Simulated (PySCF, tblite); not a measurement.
# C5H6NS radical: geometry, infrared bands and EPR parameters

Aim: predict the infrared bands and EPR parameters of C5H6NS radical (`Cc1[c]nsc1C`).

The runs use tblite 0.8.0 and PySCF 2.14.0, with density-fitted response routines of our own; the level of theory stands in each step. All values are computed, except where a source is named. Atoms are numbered from 0 throughout.

## Step 1: The starting structure

13 atoms, charge 0, multiplicity 2; geometry from: force field or distance geometry start.

Bonds of the start (Å): C0–C1 1.51, C1–C2 1.33, C2–N3 1.31, N3–S4 1.74, S4–C5 1.67, C5–C6 1.47, C5–C1 1.38, C0–H7 1.12, C0–H8 1.11, C0–H9 1.13, C6–H10 1.12, C6–H11 1.12, C6–H12 1.13.

## Step 2: Optimising the geometry with GFN2-xTB

What the job is given:

```
{"job": {"kind": "relax", "xc": "GFN2-xTB", "basis": "xTB"}, "charge": 0, "multiplicity": 2}
C     -1.374800    -0.944300    -0.004300
C     -0.751900     0.426100    -0.025800
C     -1.434900     1.566800    -0.045700
N     -0.766300     2.697900    -0.065200
S      0.911200     2.235900    -0.010900
C      0.612500     0.597000     0.002800
C      1.615000    -0.479900     0.038800
H     -1.026700    -1.424800    -0.953100
H     -0.998200    -1.473200     0.901400
H     -2.505900    -0.870000    -0.010100
H      2.656700    -0.072200    -0.070900
H      1.464800    -1.212700    -0.792100
H      1.594200    -1.046100     1.017500
```

Run with:

```
$ OMP_NUM_THREADS=1 python probes_run.py task.json out
```

The driver reads the jobs from task.json and runs them one after another.

Log:

```text
step      E/eV     max force
  0    -539.04517    4.709
  1    -539.39309    2.285
  2    -539.49210    0.655
  3    -539.51976    0.512
  4    -539.54073    0.424
  5    -539.56158    0.394
  6    -539.57193    0.290
  7    -539.57776    0.145
  8    -539.58045    0.120
  9    -539.58211    0.115
 10    -539.58332    0.111
 11    -539.58431    0.084
 12    -539.58505    0.075
 13    -539.58569    0.077
 14    -539.58632    0.074
 15    -539.58699    0.077
 16    -539.58782    0.083
 17    -539.58897    0.122
 18    -539.59045    0.164
 19    -539.59186    0.145
 20    -539.59273    0.068
 21    -539.59310    0.035
 22    -539.59325    0.030
 23    -539.59335    0.032
 24    -539.59341    0.019
 25    -539.59345    0.016
 26    -539.59349    0.025
 27    -539.59355    0.035
 28    -539.59362    0.034
 29    -539.59367    0.019
 30    -539.59369    0.007
```

Hardware: 1 thread of Arm Neoverse N1, shared host.

Step by step:

```csv
step,energy from step 0 (eV),largest force (eV/Å)
0,0.0000,4.7089
1,-0.3479,2.2854
2,-0.4469,0.6547
3,-0.4746,0.5116
4,-0.4956,0.4237
5,-0.5164,0.3938
6,-0.5268,0.2897
7,-0.5326,0.1448
8,-0.5353,0.1197
9,-0.5369,0.1146
10,-0.5381,0.1105
11,-0.5391,0.0836
12,-0.5399,0.0754
13,-0.5405,0.0770
14,-0.5412,0.0743
15,-0.5418,0.0772
16,-0.5426,0.0833
17,-0.5438,0.1222
18,-0.5453,0.1638
19,-0.5467,0.1446
20,-0.5476,0.0677
21,-0.5479,0.0352
22,-0.5481,0.0305
23,-0.5482,0.0319
24,-0.5482,0.0186
25,-0.5483,0.0156
26,-0.5483,0.0247
27,-0.5484,0.0351
28,-0.5485,0.0338
29,-0.5485,0.0187
30,-0.5485,0.0066
```

Close pairs (by a distance rule), those that changed most:

```csv
bond,before (Å),after (Å),change (Å)
C1–C2,1.330,1.403,+0.073
S4–C5,1.666,1.739,+0.073
N3–S4,1.741,1.681,-0.060
C2–N3,1.314,1.257,-0.057
C0–H9,1.134,1.086,-0.047
C6–H12,1.131,1.091,-0.040
C6–H10,1.124,1.087,-0.037
C0–H7,1.119,1.090,-0.029
```

The end geometry stands in the next job.

## Step 3: Harmonic vibrations with GFN2-xTB

What the job is given:

```
{"job": {"kind": "ir", "xc": "GFN2-xTB", "basis": "xTB"}, "charge": 0, "multiplicity": 2}
C     -1.431357    -0.973175    -0.018287
C     -0.763455     0.357495    -0.022510
C     -1.375331     1.619799    -0.048246
N     -0.688833     2.672513    -0.047984
S      0.944808     2.278710    -0.015004
C      0.597925     0.575111    -0.001991
C      1.673029    -0.448089     0.038218
H     -1.155584    -1.541465    -0.906915
H     -1.127446    -1.548498     0.856087
H     -2.510462    -0.850004    -0.002510
H      2.648268     0.022010    -0.057344
H      1.544342    -1.166608    -0.771511
H      1.639708    -0.997314     0.980269
```

Log:

```text
mode    cm-1     km/mol
  1      54.3      0.04
  2      68.2      0.09
  3     184.3      0.49
  4     220.6      0.56
  5     265.5      0.02
  6     343.4      0.49
  7     449.1      5.13
  8     494.2      0.20
  9     552.4      0.91
 10     626.1      2.61
 11     655.2     42.19
 12     700.6     25.52
 13     891.0     14.94
 14     986.1      5.34
 15    1022.0      6.81
 16    1035.1      2.66
 17    1099.2     23.69
 18    1162.4      8.53
 19    1340.8      1.45
 20    1396.4     10.49
 21    1403.2      4.62
 22    1460.5      3.33
 23    1467.5      5.26
 24    1473.3      8.84
 25    1479.0      4.09
 26    1492.5     60.19
 27    1605.7     64.28
 28    2987.8     16.66
 29    2995.3     20.08
 30    3005.6      3.50
 31    3009.6     25.62
 32    3048.7      7.16
 33    3057.2     12.06
```

Hardware: 1 thread of Arm Neoverse N1, shared host.

Which atoms move in the most intense modes:

```csv
cm⁻¹,km/mol,atoms
655,42.2,"N3 67 %, S4 17 %"
701,25.5,"C2 26 %, N3 19 %, S4 17 %, C6 13 %"
1099,23.7,"C5 23 %, H10 21 %, C6 12 %"
1492,60.2,"C1 34 %, C5 31 %, N3 14 %, C2 13 %"
1606,64.3,"C2 49 %, N3 24 %, C1 14 %, C5 11 %"
2988,16.7,"H12 72 %, H11 19 %"
2995,20.1,"H7 60 %, H8 30 %"
3010,25.6,"H8 59 %, H7 29 %"
```

## Step 4: Relaxing the molecule at PBE0-D3(BJ)/def2-SVP

What the job is given:

```
{"job": {"xc": "PBE0", "basis": "def2-SVP", "d3": "d3bj", "grid": 1, "shake": 0.01, "kind": "geom"}, "charge": 0, "multiplicity": 2}
C     -1.410950    -0.998730    -0.014110
C     -0.769130     0.352970    -0.024670
C     -1.395530     1.617480    -0.056900
N     -0.655600     2.674770    -0.051510
S      0.942000     2.272030    -0.025560
C      0.594020     0.579930    -0.004380
C      1.682610    -0.450090     0.038460
H     -1.140130    -1.536010    -0.911970
H     -1.129270    -1.543090     0.875440
H     -2.513160    -0.852440     0.007510
H      2.639400     0.019090    -0.048520
H      1.550150    -1.165690    -0.764810
H      1.611430    -0.987100     0.970670
```

Log:

```text
step   0  E = -646.26714806  max force = 0.033331
step   1  E = -646.27039495  max force = 0.012562
step   2  E = -646.27180954  max force = 0.008720
step   3  E = -646.27220392  max force = 0.004170
step   4  E = -646.27227351  max force = 0.002046
step   5  E = -646.27230037  max force = 0.001138
step   6  E = -646.27230271  max force = 0.000397
optimisation converged
```

Run time: 2.2 min. Hardware: 1 thread of Arm Neoverse N1, shared host; peak memory 0.57 GiB.

Along the way:

```csv
step,energy from step 0 (eV),largest force component (eV/Å)
0,0.0000,1.7139
1,-0.0884,0.6460
2,-0.1268,0.4484
3,-0.1376,0.2144
4,-0.1395,0.1052
5,-0.1402,0.0585
6,-0.1403,0.0204
```

Close pairs (by a distance rule), those that changed most:

```csv
bond,before (Å),after (Å),change (Å)
N3–S4,1.648,1.694,+0.046
C6–H10,1.069,1.099,+0.030
C6–H12,1.078,1.103,+0.024
C2–N3,1.290,1.269,-0.022
C0–H7,1.081,1.102,+0.021
C0–H8,1.080,1.101,+0.021
C6–H11,1.084,1.101,+0.017
C0–H9,1.112,1.098,-0.014
```

The next job starts from the end point, and lists it.

```csv
at the end point,value
point group (found at 0.08 Å tolerance),C1
"rotational constants (GHz, main isotopes)","3.441, 2.389, 1.435"
dipole moment (D),3.76
⟨S²⟩,0.758
```

## Step 5: EPR parameters: B3LYP/IGLO-III+pcH-1

What the job is given:

```
{"job": {"kind": "epr"}, "charge": 0, "multiplicity": 2}
C     -1.356610    -0.994103    -0.436933
C     -0.762640     0.336897    -0.109815
C     -1.440950     1.587299    -0.061116
N     -0.835913     2.666211     0.220680
S      0.788108     2.269706     0.493782
C      0.562376     0.584253     0.196426
C      1.675375    -0.401858     0.295578
H     -0.912007    -1.420961    -1.350767
H     -1.198201    -1.720558     0.375577
H     -2.438026    -0.903164    -0.602323
H      2.660232     0.084197     0.251085
H      1.619627    -1.132374    -0.525824
H      1.620936    -0.963736     1.242642
```

With the program's defaults for keys left out, this is: UKS B3LYP, IGLO-III on C N S, pcH-1 on H, non-relativistic, mean-field spin-orbit, GIAO.

Log:

```text
UKS, coarse grid
  cycle   1  E = -647.07854520  |g| = 3.15e-01
  cycle   2  E = -647.04370011  |g| = 4.09e-01
  cycle   3  E = -647.11793770  |g| = 1.15e-01
  cycle   4  E = -647.12267849  |g| = 5.53e-02
  cycle   5  E = -647.12412974  |g| = 1.83e-02
  cycle   6  E = -647.12430132  |g| = 7.39e-03
  cycle   7  E = -647.12432999  |g| = 3.91e-03
  cycle   8  E = -647.12433982  |g| = 1.53e-03
  cycle   9  E = -647.12434285  |g| = 6.99e-04
UKS, final grid
  cycle   1  E = -647.12435944  |g| = 8.69e-04
  cycle   2  E = -647.12435902  |g| = 1.43e-03
  cycle   3  E = -647.12435998  |g| = 2.33e-04
  cycle   4  E = -647.12436003  |g| = 1.50e-04
  cycle   5  E = -647.12436008  |g| = 1.09e-04
  cycle   6  E = -647.12436010  |g| = 2.98e-05
  cycle   7  E = -647.12436010  |g| = 1.77e-05
E = -647.12436010 Eh   <S^2> = 0.7563 (exact 0.7500)
g shifts (ppm)      1          2          3
  rmc          -194       -194       -194
  gc             24        -51         14
  oz_so       -3508      -1794        -67
  total       -3678      -2039       -247
hyperfine (MHz)  atom isotope    a_iso     a_fc   dipolar eigenvalues
    0   13C       0.49       0.49     -0.92     -0.87      1.79
    1   13C     102.38     102.34    -11.48     -7.61     19.09
    2   13C     473.47     474.08    -65.10    -51.60    116.70
    3   14N     105.83     105.88     -4.09      0.37      3.71
    4   33S      29.60      29.64    -19.39    -16.76     36.15
    5   13C      25.60      25.61     -2.57     -1.70      4.27
    6   13C      -0.64      -0.63     -0.85     -0.38      1.23
    7    1H      -1.77      -1.77     -2.04     -1.51      3.55
    8    1H      -1.80      -1.80     -2.00     -1.48      3.48
    9    1H      -0.71      -0.70     -3.76     -3.18      6.94
   10    1H      10.60      10.60     -1.55     -0.21      1.76
   11    1H       3.95       3.95     -1.25     -0.89      2.13
   12    1H       0.36       0.36     -1.16     -0.76      1.93
```

It took 2.9 min on 1 thread of Arm Neoverse N1, shared host; peak memory 0.68 GiB.

Principal g values 1.99864, 2.00028, 2.00207; g(iso) = 2.00033, against 2.00232 for a free electron.

Mean a(iso) over the nuclei that a row names, and the largest dipolar term of the row (other rows stand at the frozen geometry):

```csv
nuclei,isotope,a(iso) (MHz),"a(iso) (G, at g = 2.0023)",largest dipolar term (MHz)
C2,13C,473.5,168.9,116.7
N3,14N,105.8,37.8,-4.1
C1,13C,102.4,36.5,19.1
S4,33S,29.6,10.6,36.2
C5,13C,25.6,9.1,4.3
"H10, H11, H12",1H,5.0,1.8,2.1
"H7, H8, H9",1H,-1.4,-0.5,6.9
C6,13C,-0.6,-0.2,1.2
C0,13C,0.5,0.2,1.8
```

Mulliken spin populations:

C0 0.01; C1 0.00; C2 0.83; N3 0.00; S4 0.13; C5 0.03; C6 0.00; H7 0.00; H8 0.00; H9 0.00; H10 0.00; H11 0.00; H12 0.00

In first order the couplings over 0.8 MHz of 14N, 1H give 48 distinct lines over 82.4 G, if the averaged nuclei exchange fast.

The fields below are evaluated on a grid from the run's orbitals.

ELF in a plane through or near 8 of the atoms.

Ten even steps from ' ' (0.00) to '@' (1.00):
```
                                                        
                                                        
                                                        
                                                        
                                                        
                                ....                    
                ..::--::      --****--..                
        ::====----++##**::    ==##%%**--::::::..        
      ::@@@@@@@@%%++::==--    --++--==##%%@@@@##..      
      --@@@@@@@@@@==##@@**----**@@**--@@@@@@@@@@::      
        ++%%%%##====##::==%%%%----##====**%%%%++        
                  --####--****::**##::                  
            ::**##%%==--**....****==++==--..            
          ..##@@@@@@::--##++++==##%%::%%%%++..          
          ..++##%%##++##--..**##::::##@@%%**::          
            ..--::..--**++==##++==**%%%%##==            
                    ==##@@@@%%--  ..------..            
                    --++####**..                        
                      ..::::..                          
                                                        
```
The map spans 10.5 Å across and 10.8 Å up, centred on the molecule. Atoms in the plane (x, y in Å): C0 (-1.6, 0.7), C1 (-0.7, -0.5), C2 (-1.1, -1.8), N3 (-0.3, -2.8), S4 (1.3, -2.1), C5 (0.7, -0.5), C6 (1.6, 0.7), H9 (-2.6, 0.4).

On the surface of density 0.002 e/bohr³ the electrostatic potential runs from -1.48 V near N3 to 1.13 V near H10.

The spin density lies nearest to C2 68 %; S4 13 %; N3 9 %.

## Step 6: Results

| quantity | value |
| --- | --- |
| strongest single infrared mode (GFN2-xTB) | 1606 cm⁻¹, 64 km/mol |
| zero-point energy (GFN2-xTB) | 60.1 kcal/mol |
| point group | C1 |
| rotational constants (main isotopes) | 3.44, 2.39, 1.44 GHz |
| g(iso) (B3LYP) | 2.00033 |
| ⟨S²⟩ | 0.756 (exact 0.75) |
| largest a(iso) (averaged by class) | 13C on C2, 473.5 MHz |
| surface potential, least and greatest | -1.48 V and 1.13 V |

Relaxing lowered the energy by 0.549 eV in 30 steps; the close pair that moved most is C1–C2, from 1.330 to 1.403 Å (GFN2-xTB). No mode is imaginary among the 33: a minimum at this level. The strongest single mode, at 1606 cm⁻¹, moves mainly C2 and N3. GFN2-xTB is a fitted tight-binding method: band positions and strengths are rough. Its intensities can rank the bands wrongly. Over 6 steps the energy fell by 0.140 eV; of the close pairs, N3–S4 changed most, 1.648 to 1.694 Å (PBE0/def2-SVP). C2 carries the largest spin population, 0.83 e. The isotropic g lies 2.0 ppt below the free-electron value.
